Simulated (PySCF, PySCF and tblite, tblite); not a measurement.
# C5H8N2S: a path driven as rotation about a bond, and NMR exchange

Aim: the barrier and rate of rotation about a bond in C5H8N2S (`CC(C)c1nncs1`), and what it does to NMR lines.

Programs: PySCF 2.14.0 with density-fitted response routines of our own, and tblite 0.8.0. All values are computed, except where a source is named. Atoms count from 0 throughout.

## 1. The starting structure

16 atoms, charge 0, multiplicity 1; geometry from: force field or distance geometry start.

Bonds of the start (Å): C0–C1 1.52, C0–H10 1.11, C0–H8 1.09, C0–H9 1.10, C1–C2 1.54, C1–C3 1.51, C1–H11 1.09, C2–H12 1.10, C2–H13 1.09, C2–H14 1.11, C3–N4 1.30, C3–S7 1.74, C6–H15 1.08, C6–S7 1.71, N4–N5 1.37, N5–C6 1.31.

## 2. GFN2-xTB relaxation, start minimum

The job: settings as JSON, then the geometry in Å.

```
{"job": {"xc": "GFN2-xTB", "basis": "xTB", "kind": "relax"}, "charge": 0, "multiplicity": 1}
C     -1.533100     0.938500     0.289800
C     -0.799100    -0.071000    -0.581300
C     -1.107800    -1.511000    -0.141600
C      0.687200     0.193800    -0.607000
N      1.354700     0.495100    -1.685000
N      2.696800     0.687400    -1.457800
C      3.004200     0.518100    -0.191700
S      1.681900     0.111200     0.817500
H     -1.308500     1.962700    -0.022300
H     -1.283700     0.849400     1.354900
H     -2.627200     0.795700     0.202100
H     -1.163400     0.041000    -1.599000
H     -0.842800    -1.695300     0.907300
H     -0.581000    -2.233800    -0.773200
H     -2.193400    -1.696300    -0.239500
H      4.007600     0.623500     0.202200
```

Started as:

```bash
> OMP_NUM_THREADS=1 python ens_run.py task.json out
```

One launch serves the whole session.

The program printed:

```text
step      E/eV     max force
  0    -649.17563    2.110
  1    -649.28196    0.648
  2    -649.29238    0.371
  3    -649.29797    0.273
  4    -649.31601    0.245
  5    -649.31980    0.193
  6    -649.32401    0.092
  7    -649.32505    0.090
  8    -649.32607    0.073
  9    -649.32666    0.063
 10    -649.32712    0.056
 11    -649.32753    0.060
 12    -649.32794    0.054
 13    -649.32825    0.046
 14    -649.32846    0.042
 15    -649.32867    0.038
 16    -649.32895    0.049
 17    -649.32928    0.051
 18    -649.32960    0.050
 19    -649.32989    0.045
 20    -649.33015    0.040
 21    -649.33037    0.034
 22    -649.33053    0.026
 23    -649.33061    0.016
 24    -649.33066    0.016
 25    -649.33070    0.013
 26    -649.33073    0.016
 27    -649.33075    0.013
 28    -649.33077    0.012
 29    -649.33079    0.012
 30    -649.33081    0.011
 31    -649.33083    0.012
 32    -649.33086    0.014
 33    -649.33090    0.019
 34    -649.33095    0.023
 35    -649.33101    0.022
 36    -649.33107    0.023
 37    -649.33111    0.016
 38    -649.33113    0.010
 39    -649.33114    0.009
 40    -649.33115    0.007
 41    -649.33116    0.007
 42    -649.33117    0.006
 43    -649.33117    0.006
 44    -649.33118    0.006
 45    -649.33119    0.007
 46    -649.33119    0.011
 47    -649.33120    0.012
 48    -649.33121    0.007
 49    -649.33121    0.004
 50    -649.33122    0.003
 51    -649.33122    0.004
 52    -649.33122    0.003
```

Gain 0.156 eV; displacement 0.06 Å root mean square.

## 3. Relaxed scan, rotation

The job: settings as JSON, then the geometry in Å.

```
{"job": {"xc": "GFN2-xTB", "basis": "xTB", "coordinate": [["t", [4, 3, 1, 0], 0.16666666666666666], ["t", [4, 3, 1, 2], 0.16666666666666666], ["t", [4, 3, 1, 11], 0.16666666666666666], ["t", [7, 3, 1, 0], 0.16666666666666666], ["t", [7, 3, 1, 2], 0.16666666666666666], ["t", [7, 3, 1, 11], 0.16666666666666666]], "kind": "drive"}, "charge": 0, "multiplicity": 1}
C     -1.521569     0.945705     0.282691
C     -0.810948    -0.070540    -0.613183
C     -1.096161    -1.500785    -0.151326
C      0.653093     0.183528    -0.612910
N      1.348056     0.486937    -1.647825
N      2.638840     0.668985    -1.408554
C      2.957179     0.507544    -0.179452
S      1.624598     0.093547     0.852407
H     -1.312352     1.959900    -0.049897
H     -1.187811     0.840644     1.313388
H     -2.595900     0.784133     0.247561
H     -1.151881     0.053474    -1.645862
H     -0.755381    -1.643035     0.872580
H     -0.586232    -2.217218    -0.791356
H     -2.164258    -1.698195    -0.192193
H      3.953129     0.614319     0.199469
```

The program printed:

```text
point  coordinate     E/eV
  0     44.900     -649.32599
  1     59.800     -649.31374
  2     74.800     -649.30217
  3     89.900     -649.29442
  4    104.900     -649.29113
  5    120.000     -649.29262
  6    135.000     -649.29759
  7    150.000     -649.30327
  8    165.000     -649.30541
  9    180.000     -649.30366
 10    194.900     -649.30075
 11    209.900     -649.30222
```

The highest point is number 4, 0.8 kcal/mol above the first.

## 4. Nudged elastic band, leg 1

Changed since step 3:

```diff
@@ -1,2 +1,2 @@
-{"job": {"xc": "GFN2-xTB", "basis": "xTB", "coordinate": [["t", [4, 3, 1, 0], 0.16666666666666666], ["t", [4, 3, 1, 2], 0.16666666666666666], ["t", [4, 3, 1, 11], 0.16666666666666666], ["t", [7, 3, 1, 0], 0.16666666666666666], ["t", [7, 3, 1, 2], 0.16666666666666666], ["t", [7, 3, 1, 11], 0.16666666666666666]], "kind": "drive"}, "charge": 0, "multiplicity": 1}
+{"job": {"xc": "GFN2-xTB", "basis": "xTB", "kind": "neb"}, "charge": 0, "multiplicity": 1}
 C     -1.521569     0.945705     0.282691
```

The program printed:

```text
image   E - E0 / eV
  0       0.0000
  1       0.0143
  2       0.0318
  3       0.0425
  4       0.0382
  5       0.0309
  6       0.0237
```

The highest point is number 3, 1.0 kcal/mol above the first.

## 5. Saddle search, leg 1

The job: settings as JSON, then the geometry in Å.

```
{"job": {"xc": "GFN2-xTB", "basis": "xTB", "kind": "saddle"}, "charge": 0, "multiplicity": 1}
C     -1.567832     0.982409     0.247931
C     -0.783461    -0.165419    -0.394266
C     -1.081350    -1.493043     0.296246
C      0.666939     0.170922    -0.351153
N      1.148447     1.317717    -0.674610
N      2.458547     1.427335    -0.526119
C      3.012208     0.361158    -0.081530
S      1.908572    -0.948441     0.197048
H     -1.311412     1.920726    -0.234632
H     -1.317479     1.053500     1.304244
H     -2.637100     0.814889     0.148721
H     -1.075004    -0.233535    -1.450689
H     -0.767410    -1.464004     1.338482
H     -0.564938    -2.315192    -0.195081
H     -2.149504    -1.691612     0.266425
H      4.060776     0.262589     0.108984
```

The program printed:

```text
step      E/eV     max force
  0    -649.28868   0.0442
  1    -649.29108   0.1560
  2    -649.29158   0.0396
  3    -649.29206   0.0152
  4    -649.29118   0.1593
  5    -649.29198   0.0211
  6    -649.29187   0.0172
  7    -649.29170   0.0700
  8    -649.29184   0.0088
  9    -649.29180   0.0220
 10    -649.29180   0.0272
 11    -649.29181   0.0154
 12    -649.29181   0.0014
lowest wavenumbers (cm-1): -22.7 157.4 177.5 208.5 248.9 306.5
```

Point group C1; 1 imaginary mode, 23i cm⁻¹, carried by S7, C0, C2, N4. Steps downhill from it reached both ends.

## 6. Shieldings, start: PBE0/pcSseg-1

The job: settings as JSON, then the geometry in Å.

```
{"job": {"kind": "nmr", "xc": "PBE0", "basis": "pcSseg-1", "pop": false}, "charge": 0, "multiplicity": 1}
C     -1.521569     0.945705     0.282691
C     -0.810948    -0.070540    -0.613183
C     -1.096161    -1.500785    -0.151326
C      0.653093     0.183528    -0.612910
N      1.348056     0.486937    -1.647825
N      2.638840     0.668985    -1.408554
C      2.957179     0.507544    -0.179452
S      1.624598     0.093547     0.852407
H     -1.312352     1.959900    -0.049897
H     -1.187811     0.840644     1.313388
H     -2.595900     0.784133     0.247561
H     -1.151881     0.053474    -1.645862
H     -0.755381    -1.643035     0.872580
H     -0.586232    -2.217218    -0.791356
H     -2.164258    -1.698195    -0.192193
H      3.953129     0.614319     0.199469
```

The program printed:

```text
coarse grid: 14144 points
cycle   1  E = -702.3709025838  dE =  1.338e+00  |g| = 4.228e-01  |ddm| = 3.760e+00
cycle   2  E = -702.3233484061  dE =  4.755e-02  |g| = 6.184e-01  |ddm| = 1.002e+00
cycle   3  E = -702.4088305853  dE = -8.548e-02  |g| = 1.816e-01  |ddm| = 7.307e-01
cycle   4  E = -702.4160136478  dE = -7.183e-03  |g| = 4.763e-02  |ddm| = 1.935e-01
cycle   5  E = -702.4165769856  dE = -5.633e-04  |g| = 8.177e-03  |ddm| = 6.005e-02
cycle   6  E = -702.4165897115  dE = -1.273e-05  |g| = 4.139e-03  |ddm| = 1.161e-02
cycle   7  E = -702.4165937833  dE = -4.072e-06  |g| = 1.007e-03  |ddm| = 4.220e-03
final grid: 132752 points
cycle   8  E = -702.4648755175  dE = -3.332e-05  |g| = 1.023e-02  |ddm| = 3.479e-02
cycle   9  E = -702.4648348817  dE =  4.064e-05  |g| = 1.593e-02  |ddm| = 2.629e-02
cycle  10  E = -702.4648995318  dE = -6.465e-05  |g| = 3.559e-03  |ddm| = 1.927e-02
cycle  11  E = -702.4649026174  dE = -3.086e-06  |g| = 3.553e-04  |ddm| = 3.350e-03
cycle  12  E = -702.4649026408  dE = -2.345e-08  |g| = 1.690e-04  |ddm| = 5.137e-04
cycle  13  E = -702.4649026477  dE = -6.847e-09  |g| = 4.037e-05  |ddm| = 1.654e-04
cycle  14  E = -702.4649026480  dE = -3.522e-10  |g| = 1.267e-05  |ddm| = 4.548e-05
converged SCF energy = -702.4649026480

GIAO shielding tensors (ppm)
atom      isotropic    diamagn.    paramagn.     s11        s22        s33       span
  0 C      158.110     247.857     -89.747    141.576    150.721    182.034     40.458
  1 C      151.560     244.448     -92.887    138.671    150.267    165.742     27.071
  2 C      158.105     247.784     -89.679    141.586    150.699    182.029     40.444
  3 C        4.437     260.289    -255.853    -43.648     -7.482     64.440    108.088
  4 N     -118.282     324.960    -443.242   -385.747   -100.946    131.845    517.592
  5 N     -137.943     327.280    -465.224   -450.394   -101.866    138.429    588.824
  6 C       33.574     260.632    -227.058    -52.061     51.258    101.526    153.586
  7 S      237.958    1057.327    -819.369     -8.607    280.615    441.866    450.473
  8 H       30.122      30.083       0.040     26.072     28.019     36.276     10.205
  9 H       30.526      30.642      -0.116     26.247     30.525     34.806      8.559
 10 H       30.238      29.755       0.482     26.191     27.082     37.440     11.250
 11 H       28.122      31.562      -3.440     24.302     26.015     34.051      9.749
 12 H       30.527      30.578      -0.051     26.247     30.529     34.805      8.558
 13 H       30.122      29.980       0.142     26.068     28.022     36.276     10.208
 14 H       30.238      29.683       0.556     26.194     27.080     37.441     11.247
 15 H       23.170      29.617      -6.446     20.272     21.724     27.515      7.243
```

Wall time 21 s (1 thread of Arm Neoverse V2, shared host); peak memory 0.84 GiB.

Key values: HOMO -7.53 eV, LUMO -1.08 eV; dipole 3.33 D.

[end of part 1 of 2]
